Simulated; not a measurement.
# PaCl2 (CdI2 type): how the settings move a single-point run

Aim: see which settings change the result for PaCl2 (CdI2 type), by how much, and at what cost.

Program: an electronic-structure code. Level of theory: reference: DFT PBE, scalar-relativistic, plane waves, PAW. These are calculated values, not measurements.

10 further runs of the same task are left out: 3 that didn't finish, 7 set aside as unsound or not needed.

### Step 1. The system as given

Symmetry: P-3m1, No. 164, trigonal system. Conventional cell: a = 3.431 Å, b = 3.431 Å, c = 11.535 Å, α = 90.00°, β = 90.00°, γ = 120.00°. Pa (site symmetry -3m) has 6 Cl at 2.81 Å as nearest neighbours. Cl (site symmetry 3m) is surrounded by 3 Pa at 2.81 Å.

Coordinates:

```xyz
3
Lattice="3.4308 0.0000 0.0000 -1.7154 2.9712 0.0000 0.0000 0.0000 11.5348" Properties=species:S:1:pos:R:3 pbc="T T T"
Pa    0.0000    0.0000    0.0000
Cl    0.0000    1.9808    1.9877
Cl    1.7154    0.9904    9.5471
```

### Step 2. Baseline

input.yaml reads:

```yaml
crystal:
  lattice:
    - [3.4308295167, 0.0, 0.0]
    - [-1.7154147583, 2.9711855175, 0.0]
    - [0.0, 0.0, 11.5347946488]
  atoms:
    - { symbol: Pa, position: [0.0, 0.0, 0.0], spin: 0.05 }
    - { symbol: Cl, position: [0.3333333333, 0.6666666667, 0.1723206046] }
    - { symbol: Cl, position: [0.6666666667, 0.3333333333, 0.8276793954] }
basis:
  ecutwfc: 420
  ecutrho_ratio: 4
kpoints:
  mp_grid: { grid: [12, 12, 4] }
  band_path:
    path:
      - [[0.0, 0.0, 0.0], [0.5, 0.0, 0.0], [0.33333333, 0.33333333, 0.0], [0.0, 0.0, 0.0], [0.0, 0.0, 0.5], [0.5, 0.0, 0.5], [0.33333333, 0.33333333, 0.5], [0.0, 0.0, 0.5]]
      - [[0.5, 0.0, 0.5], [0.5, 0.0, 0.0]]
      - [[0.33333333, 0.33333333, 0.5], [0.33333333, 0.33333333, 0.0]]
    npoints: 14
hamiltonian:
  xc: pbe
scf:
  occupations: { method: gaussian, width: 0.05 }
  lower_state_search: "off"
  n_extra_bands: 18
output:
  forces: true
  stress: true
  eigenvalues: true
  populations: true
  hubbard: { sites: [{ species: Pa, l: f }] }
  dos: { projected: true, de: 0.02, nscf_kmesh: { grid: [18, 18, 6] } }
  bader: true
  write_density: true
  write_potential: true
  elf: true
  volumetric_format: npy
magnetization:
  spin_polarized: true
checkpoint:
  read: start.run
  write: ck
  compress: false
  write_wavefunctions: false
  write_every: 100000
```

Started as:

```console
$ dft run input.yaml --threads 2 --pin off --max-ram 3072MiB --backend cpu --events-out ev --progress --plain --runs-dir out
```

From the output:

```text
[...]
Basis set: ecut = 420 eV, 2307 PW (Γ), exchange–correlation on 48×48×160 points (8 copies of the dense FFT grid, shifted against one another)
[...]
Magnetic group: BNS 164.85 (UNI 1315), of the structure as read, at distance tolerance 4.9e-5 Å
k-points: 69 of 576
[...]
SCF iter   1: F=—  HF=-15811.578466 eV  |F-HF|=—  |Δ(HF+E_count)|=         —  Δρ=6.18e-7 (↑6.13e-7 ↓6.18e-7)  dr2=1.89e-9  dr2_m=1.00e-12  M=0.000 μB ∫|m|=0.000 μB  β_m=0.30  ethr=4.08e-7  ⟨swp⟩=3.8  Hψ=36828  notcnv=0
[...]
preconditioner: auto → none  [insulator: Δε(μ)=0.123 eV  Ē_g=14.494 eV  σ=0.050 eV  W_gap=0.75  n_scr=12 (ndim 8)  ℏωp=17.1 eV  f_vac=0.400  D(μ)=0.75/eV (n_scr^D=2)  ε∞_Penn≈2.4]
SCF iter   2: F=—  HF=-15811.578468 eV  |F-HF|=—  |Δ(HF+E_count)|=   1.39e-6  Δρ=3.09e-7 (↑3.09e-7 ↓3.07e-7)  dr2=1.06e-9  dr2_m=8.33e-13  M=0.000 μB ∫|m|=0.000 μB  β_m=0.24  ethr=7.00e-12  ⟨swp⟩=15.3  Hψ=31708  notcnv=0
SCF iter   3: F=-15811.578468 eV  HF=-15811.578468 eV  |F-HF|=2.13e-10  |Δ(HF+E_count)|=  2.26e-10  Δρ=1.96e-7 (↑1.96e-7 ↓1.88e-7)  dr2=2.61e-10  dr2_m=7.45e-13  M=0.000 μB ∫|m|=0.000 μB  ethr=3.93e-12  ⟨swp⟩=6.0  Hψ=16684  notcnv=0
[...]
SCF converged after 3 iterations
Magnetization: 0.0000 μB (13.5000 up, 13.5000 down)
[...]
Free energy (F): -15811.578468 eV
[...]
E sigma→0 (E₀):  -15811.577997 eV
[...]
Fermi energy:    4.556622 eV
[...]
  P = ⅓ Tr σ = -0.0048 GPa (-0.048 kbar)
[...]
```

Wall time 46 s (2 threads of Arm Neoverse V2, shared host); peak memory 1 GiB.

### Step 3. Changing settings: ecutwfc 300 eV, lower_state_search left out

input.yaml reads:

```yaml
crystal:
  lattice:
    - [3.430829516691, -2.886743399441e-11, 0.0]
    - [-1.71541475832, 2.971185517522, 0.0]
    - [0.0, 0.0, 11.5347946488]
  atoms:
    - { symbol: Pa, position: [0.0, 0.0, 0.0], spin: 2.0 }
    - { symbol: Cl, position: [0.3333333333333, 0.6666666666667, 0.1723206046] }
    - { symbol: Cl, position: [0.6666666666667, 0.3333333333333, 0.8276793954] }
basis:
  ecutwfc: "300 eV"
  ecutrho_ratio: 4
kpoints:
  mp_grid: { grid: [12, 12, 4] }
hamiltonian:
  xc: pbe
scf:
  occupations: { method: gaussian, width: 0.05 }
output:
  forces: true
  stress: true
  write_density: true
  write_potential: true
  elf: true
  volumetric_format: npy
magnetization:
  spin_polarized: true
```

Started as:

```console
$ dft run input.yaml --threads 2 --pin off --max-ram 3072MiB --backend cpu --events-out ev --progress --plain --runs-dir out
```

Standard output, shortened:

```text
Warning: basis.ecutwfc = 300 eV is below the records' recommended 420 eV, and the density's cutoff is lower with it unless basis.ecutrho_ratio is high enough to keep the records' density cutoff: compare with a run at a higher cutoff
Warning: basis.ecutrho_ratio = 4 (ecutrho = 1200 eV) is below the records' recommended 1680 eV
Warning: RAYON_NUM_THREADS=2 ignored (pool sized by the plan → 2); use --threads N
band count auto-derived: 23 (N_el = 27.0; filled up to band 14; 19 by the electrons, moments and atoms)
[...]
Pseudopotentials: kind: paw
Pseudopotential: Pa, paw, valence charge 13, recommended cutoff 420 eV (normal), Pa.paw
Pseudopotential: Cl, paw, valence charge 7, recommended cutoff 420 eV (normal), Cl.paw
Functional definition: PBE
[...]
Crystal: 3 atoms, lattice volume = 117.581 Å³
Basis set: ecut = 300 eV, 1377 PW (Γ), exchange–correlation on 40×40×144 points (8 copies of the dense FFT grid, shifted against one another)
Bands: 23, of which v1, the nominal top of the filled ones, is band 14 counted from 1 (13 counted from 0)
Symmetry: 12 space group operations
Space group: P-3m1 (ITA 164), of the structure as read, at distance tolerance 4.9e-5 Å
Magnetic group: BNS 164.85 (UNI 1315), of the structure as read, at distance tolerance 4.9e-5 Å
k-points: 69 of 576
[...]
Starting moments: Σ|m| = 2 μB on 1 of 3 sites
[...]
SCF iter   1: F=—  HF=-15812.098955 eV  |F-HF|=—  |Δ(HF+E_count)|=         —  Δρ=3.13e-2 (↑3.13e-2 ↓2.15e-2)  dr2=2.33e0  dr2_m=5.71e-1  M=0.502 μB ∫|m|=0.651 μB  β_m=0.30  ethr=3.10e-3  ⟨swp⟩=6.8  Hψ=16724  notcnv=0
[...]
SCF iter  15: F=-15811.523670 eV  HF=-15811.523670 eV  |F-HF|=6.00e-11  |Δ(HF+E_count)|=  2.24e-10  Δρ=1.46e-7 (↑1.46e-7 ↓9.44e-8)  dr2=8.54e-11  dr2_m=4.18e-12  M=-0.000 μB ∫|m|=0.000 μB  ethr=7.12e-12  ⟨swp⟩=6.0  Hψ=15344  notcnv=0
[...]
WARN: the starting moments were not kept: the SCF closed with an absolute magnetisation of 4.2e-6 μB, where they sum to 2 μB in size (1 site). That is at most 0.1 of that sum. Measured as dr2_m measures the in/out step, that magnetisation stands 5.5e-12 eV from none, at or under the [...]
WARN: The output density's exchange-correlation potential varies sharply where the density is thin. Do not read a vacuum level from v_tot or v_xc, or from such a field of the output density. On a cell that repeats whose density bears no net charge and no dipole along the vacuum's axis use [...]
SCF converged after 15 iterations
Magnetization: -0.0000 μB (13.5000 up, 13.5000 down)
Absolute magnetization: 0.0000 μB (∫|ρ↑−ρ↓|, with the PAW one-centre terms)
Spin contamination: 0.0000 ħ² per cell (⟨S²⟩ above its minimum at these occupations)
Per-site moments (μB) at R_I (Å): [(-1.8639097431831719e-6, 1.1575321293883707), (3.427059561295078e-8, 1.1575321293883707), (3.427059558263163e-8, 1.1575321293883707)]
Free energy (F): -15811.523670 eV
[...]
E sigma→0 (E₀):  -15811.523202 eV
Entropy (-TS):   -0.000936 eV (-0.312 meV/atom)
Fermi energy:    4.558297 eV
[...]
--- Forces (eV/Å), atoms counted from 1 ---
  atom   1  Pa     0.00000000    -0.00000000     0.00000000
  atom   2  Cl    -0.00000000    -0.00000000    -0.00400019
  atom   3  Cl     0.00000000     0.00000000     0.00400019
[...]
--- Stress (GPa, compression-positive) ---
       -0.018816       0.000000      -0.000000
        0.000000      -0.018816      -0.000000
       -0.000000      -0.000000      -0.023107
  P = ⅓ Tr σ = -0.0202 GPa (-0.202 kbar)
--- Band table (eV; the first three rows and the last of 138) ---
  k-point 0 ↑: bands = ["-37.7785", "-15.5640", "-13.1892", "-13.1892", "-12.4478", "-10.9380", "-1.6335", "-0.2774", "0.6292", "0.6292", "0.9073", "0.9073", "3.5184", "4.1882", "5.1456", "5.3132", "5.3132", "5.7752", "5.7752", "6.3504", "6.4635", "6.4635", "7.6803"]
[...]
```

Run time: 15 s. Hardware: 2 threads of Arm Neoverse V2, shared host; peak memory 0.5 GiB.

Changing the cutoff and search for lower states moves the energy by +18.3 meV/atom. The log warns that the cutoff is under what these potentials recommend, so the shift holds truncation error.

### Step 4. Changing settings: accuracy low, lower_state_search left out

input.yaml reads:

```yaml
crystal:
  lattice:
    - [3.430829516691, -2.886743399441e-11, 0.0]
    - [-1.71541475832, 2.971185517522, 0.0]
    - [0.0, 0.0, 11.5347946488]
  atoms:
    - { symbol: Pa, position: [0.0, 0.0, 0.0], spin: 2.0 }
    - { symbol: Cl, position: [0.3333333333333, 0.6666666666667, 0.1723206046] }
    - { symbol: Cl, position: [0.6666666666667, 0.3333333333333, 0.8276793954] }
basis:
  ecutwfc: 420
  ecutrho_ratio: 4
kpoints:
  mp_grid: { grid: [12, 12, 4] }
hamiltonian:
  xc: pbe
scf:
  occupations: { method: gaussian, width: 0.05 }
output:
  forces: true
  stress: true
  write_density: true
  write_potential: true
  elf: true
  volumetric_format: npy
magnetization:
  spin_polarized: true
accuracy: low
```

Started as:

```console
$ dft run input.yaml --threads 2 --pin off --max-ram 3072MiB --backend cpu --events-out ev --progress --plain --runs-dir out
```

Standard output, shortened:

```text
Warning: RAYON_NUM_THREADS=2 ignored (pool sized by the plan → 2); use --threads N
band count auto-derived: 23 (N_el = 27.0; filled up to band 14; 19 by the electrons, moments and atoms)
[...]
[... 4 set-up lines as earlier in the session ...]
[...]
Crystal: 3 atoms, lattice volume = 117.581 Å³
Basis set: ecut = 420 eV, 2307 PW (Γ), exchange–correlation on 48×48×160 points (8 copies of the dense FFT grid, shifted against one another)
Bands: 23, of which v1, the nominal top of the filled ones, is band 14 counted from 1 (13 counted from 0)
[... 2 set-up lines as earlier in the session ...]
Magnetic group: BNS 164.85 (UNI 1315), of the structure as read, at distance tolerance 4.9e-5 Å
k-points: 69 of 576
[...]
Starting moments: Σ|m| = 2 μB on 1 of 3 sites
[...]
WARN: the starting moments were not kept: the SCF closed with an absolute magnetisation of 2.9e-6 μB, where they sum to 2 μB in size (1 site). That is at most 0.1 of that sum. Measured as dr2_m measures the in/out step, that magnetisation stands 2.8e-12 eV from none, at or under the [...]
WARN: The output density's exchange-correlation potential varies sharply where the density is thin. Do not read a vacuum level from v_tot or v_xc, or from such a field of the output density. On a cell that repeats whose density bears no net charge and no dipole along the vacuum's axis use [...]
SCF converged after 15 iterations
Magnetization: -0.0000 μB (13.5000 up, 13.5000 down)
Absolute magnetization: 0.0000 μB (∫|ρ↑−ρ↓|, with the PAW one-centre terms)
Spin contamination: 0.0000 ħ² per cell (⟨S²⟩ above its minimum at these occupations)
Per-site moments (μB) at R_I (Å): [(-1.3158849608629727e-6, 1.1575321293883707), (2.4606909493812493e-8, 1.1575321293883707), (2.460690945218321e-8, 1.1575321293883707)]
Free energy (F): -15811.578468 eV
[...]
E sigma→0 (E₀):  -15811.577997 eV
Entropy (-TS):   -0.000942 eV (-0.314 meV/atom)
Fermi energy:    4.556623 eV
[...]
--- Forces (eV/Å), atoms counted from 1 ---
  atom   1  Pa    -0.00000000    -0.00000000     0.00000000
  atom   2  Cl    -0.00000000    -0.00000000    -0.00445789
  atom   3  Cl     0.00000000     0.00000000     0.00445789
[...]
--- Stress (GPa, compression-positive) ---
        0.005444       0.000000      -0.000000
       -0.000000       0.005444      -0.000000
       -0.000000      -0.000000      -0.025271
  P = ⅓ Tr σ = -0.0048 GPa (-0.048 kbar)
--- Band table (eV; the first three rows and the last of 138) ---
[... band rows left out ...]
[...]
```

Wall time 21 s (2 threads of Arm Neoverse V2, shared host); peak memory 0.58 GiB.

The changed input (accuracy level and search for lower states) leaves the energy the same to the digits printed.

### Step 5. Changed: basis.precision f64, eigensolver.kind davidson, lower_state_search left out

input.yaml reads:

```yaml
crystal:
  lattice:
    - [3.430829516691, -2.886743399441e-11, 0.0]
    - [-1.71541475832, 2.971185517522, 0.0]
    - [0.0, 0.0, 11.5347946488]
  atoms:
    - { symbol: Pa, position: [0.0, 0.0, 0.0], spin: 2.0 }
    - { symbol: Cl, position: [0.3333333333333, 0.6666666666667, 0.1723206046] }
    - { symbol: Cl, position: [0.6666666666667, 0.3333333333333, 0.8276793954] }
basis:
  ecutwfc: 420
  ecutrho_ratio: 4
  precision: f64
kpoints:
  mp_grid: { grid: [12, 12, 4] }
hamiltonian:
  xc: pbe
scf:
  occupations: { method: gaussian, width: 0.05 }
  eigensolver: { kind: davidson }
output:
  forces: true
  stress: true
magnetization:
  spin_polarized: true
```

Started as:

```console
$ dft run input.yaml --threads 2 --pin off --max-ram 3072MiB --backend cpu --events-out ev --progress --plain --runs-dir out
```

Standard output, shortened:

```text
Warning: RAYON_NUM_THREADS=2 ignored (pool sized by the plan → 2); use --threads N
band count auto-derived: 23 (N_el = 27.0; filled up to band 14; 19 by the electrons, moments and atoms)
[...]
[... 4 set-up lines as earlier in the session ...]
[...]
Crystal: 3 atoms, lattice volume = 117.581 Å³
Basis set: ecut = 420 eV, 2307 PW (Γ), exchange–correlation on 48×48×160 points (8 copies of the dense FFT grid, shifted against one another)
Bands: 23, of which v1, the nominal top of the filled ones, is band 14 counted from 1 (13 counted from 0)
[... 2 set-up lines as earlier in the session ...]
Magnetic group: BNS 164.85 (UNI 1315), of the structure as read, at distance tolerance 4.9e-5 Å
k-points: 69 of 576
[...]
Starting moments: Σ|m| = 2 μB on 1 of 3 sites
[...]
WARN: the starting moments were not kept: the SCF closed with an absolute magnetisation of 8.0e-6 μB, where they sum to 2 μB in size (1 site). That is at most 0.1 of that sum. Measured as dr2_m measures the in/out step, that magnetisation stands 1.6e-11 eV from none, at or under the [...]
SCF converged after 14 iterations
Magnetization: -0.0000 μB (13.5000 up, 13.5000 down)
Absolute magnetization: 0.0000 μB (∫|ρ↑−ρ↓|, with the PAW one-centre terms)
Spin contamination: 0.0000 ħ² per cell (⟨S²⟩ above its minimum at these occupations)
Per-site moments (μB) at R_I (Å): [(-2.7846118869750972e-6, 1.1575321293883707), (2.854324684771326e-8, 1.1575321293883707), (2.8543246879750444e-8, 1.1575321293883707)]
Free energy (F): -15811.578468 eV
[...]
E sigma→0 (E₀):  -15811.577997 eV
Entropy (-TS):   -0.000942 eV (-0.314 meV/atom)
Fermi energy:    4.556584 eV
[...]
--- Forces (eV/Å), atoms counted from 1 ---
  atom   1  Pa     0.00000000    -0.00000000     0.00000000
  atom   2  Cl     0.00000000     0.00000000    -0.00447199
  atom   3  Cl     0.00000000     0.00000000     0.00447199
[...]
--- Stress (GPa, compression-positive) ---
        0.005433       0.000000      -0.000000
        0.000000       0.005433      -0.000000
       -0.000000      -0.000000      -0.025356
  P = ⅓ Tr σ = -0.0048 GPa (-0.048 kbar)
```

Wall time 15 s (2 threads of Arm Neoverse V2, shared host); peak memory 0.53 GiB.

The changed input (arithmetic precision, solver and search for lower states) leaves the energy the same to the digits printed.

### Step 6. Changed: preconditioner local_kerker, lower_state_search left out

input.yaml reads:

```yaml
crystal:
  lattice:
    - [3.430829516691, -2.886743399441e-11, 0.0]
    - [-1.71541475832, 2.971185517522, 0.0]
    - [0.0, 0.0, 11.5347946488]
  atoms:
    - { symbol: Pa, position: [0.0, 0.0, 0.0], spin: 2.0 }
    - { symbol: Cl, position: [0.3333333333333, 0.6666666666667, 0.1723206046] }
    - { symbol: Cl, position: [0.6666666666667, 0.3333333333333, 0.8276793954] }
basis:
  ecutwfc: 420
  ecutrho_ratio: 4
kpoints:
  mp_grid: { grid: [12, 12, 4] }
hamiltonian:
  xc: pbe
scf:
  occupations: { method: gaussian, width: 0.05 }
  mixing: { preconditioner: local_kerker }
output:
  forces: true
  stress: true
magnetization:
  spin_polarized: true
```

Started as:

```console
$ dft run input.yaml --threads 2 --pin off --max-ram 3072MiB --backend cpu --events-out ev --progress --plain --runs-dir out
```

Standard output, shortened:

```text
Warning: RAYON_NUM_THREADS=2 ignored (pool sized by the plan → 2); use --threads N
band count auto-derived: 23 (N_el = 27.0; filled up to band 14; 19 by the electrons, moments and atoms)
[...]
[... 4 set-up lines as earlier in the session ...]
[...]
Crystal: 3 atoms, lattice volume = 117.581 Å³
Basis set: ecut = 420 eV, 2307 PW (Γ), exchange–correlation on 48×48×160 points (8 copies of the dense FFT grid, shifted against one another)
Bands: 23, of which v1, the nominal top of the filled ones, is band 14 counted from 1 (13 counted from 0)
[... 2 set-up lines as earlier in the session ...]
Magnetic group: BNS 164.85 (UNI 1315), of the structure as read, at distance tolerance 4.9e-5 Å
k-points: 69 of 576
[...]
Starting moments: Σ|m| = 2 μB on 1 of 3 sites
[...]
WARN: the starting moments were not kept: the SCF closed with an absolute magnetisation of 2.3e-6 μB, where they sum to 2 μB in size (1 site). That is at most 0.1 of that sum. Measured as dr2_m measures the in/out step, that magnetisation stands 1.4e-12 eV from none, at or under the [...]
SCF converged after 12 iterations
Magnetization: 0.0000 μB (13.5000 up, 13.5000 down)
Absolute magnetization: 0.0000 μB (∫|ρ↑−ρ↓|, with the PAW one-centre terms)
Spin contamination: 0.0000 ħ² per cell (⟨S²⟩ above its minimum at these occupations)
Per-site moments (μB) at R_I (Å): [(6.764756732125623e-7, 1.1575321293883707), (4.5969396009676643e-8, 1.1575321293883707), (4.596939605936038e-8, 1.1575321293883707)]
Free energy (F): -15811.578468 eV
[...]
E sigma→0 (E₀):  -15811.577997 eV
Entropy (-TS):   -0.000942 eV (-0.314 meV/atom)
Fermi energy:    4.556639 eV
[...]
--- Forces (eV/Å), atoms counted from 1 ---
  atom   1  Pa     0.00000000     0.00000000     0.00000000
  atom   2  Cl     0.00000000    -0.00000000    -0.00445236
  atom   3  Cl    -0.00000000     0.00000000     0.00445236
[...]
--- Stress (GPa, compression-positive) ---
        0.005441      -0.000000      -0.000000
       -0.000000       0.005441      -0.000000
       -0.000000      -0.000000      -0.025232
  P = ⅓ Tr σ = -0.0048 GPa (-0.048 kbar)
```

Wall time 12 s (2 threads of Arm Neoverse V2, shared host); peak memory 0.58 GiB.

The changed input (mixing and search for lower states) leaves the energy the same to the digits printed.

### Step 7. Comparison

```
                                                                           run     ending   energy change  pressure (GPa)  gap (eV)  force (eV/Å)  cycles  time
                                                                     reference  converged               0             0.0      0.00          0.00       -  46 s
                                1: ecutwfc 300 eV, lower_state_search left out  converged  +18.3 meV/atom             0.0      0.00          0.00      15  15 s
                                  2: accuracy low, lower_state_search left out  converged    0.0 meV/atom             0.0      0.00          0.00      15  21 s
3: basis.precision f64, eigensolver.kind davidson, lower_state_search left out  converged    0.0 meV/atom             0.0      0.00          0.00      14  15 s
                   4: preconditioner local_kerker, lower_state_search left out  converged    0.0 meV/atom             0.0      0.00          0.00      12  12 s
```

Times don't compare one to one where runs were asked for different outputs or read a saved state (see the inputs); cycles may leave out searches for a lower state.

Residual by cycle in the longest SCF loop of each run; runs are numbered as in the table. The quantity is the density residual dr2, in eV.

```
cycle  reference    run 1    run 2    run 3    run 4
    1     1.9e-9     2.33     2.31     2.25     2.31
    2     1.1e-9    0.338    0.335    0.322     1.29
    4          -  0.00438  0.00428  0.00346  0.00579
    5          -  0.00134  0.00136  0.00119  0.00302
    6          -   1.6e-4   1.5e-4   1.5e-4   1.1e-4
    7          -   1.2e-5   1.3e-5   2.1e-5   1.8e-5
    9          -   1.2e-6   1.3e-6   1.3e-6   1.1e-7
   10          -   1.2e-7   1.2e-7   2.8e-7   3.0e-9
   11          -   1.4e-8   1.5e-8   2.0e-8  5.8e-11
   12          -   7.3e-8   9.7e-8   2.6e-8  9.1e-11
   14          -   1.9e-9   1.9e-9   2.9e-9        -
   15          -  8.5e-11  1.0e-10        -        -
```

What this shows: Of the converged runs whose energies compare with the reference's, «ecutwfc 300 eV, lower_state_search left out» moves the energy most (+18.3 meV/atom). Run 1 ran under the cutoff that the potentials recommend, as the log warns, so basis error is mixed into its values.
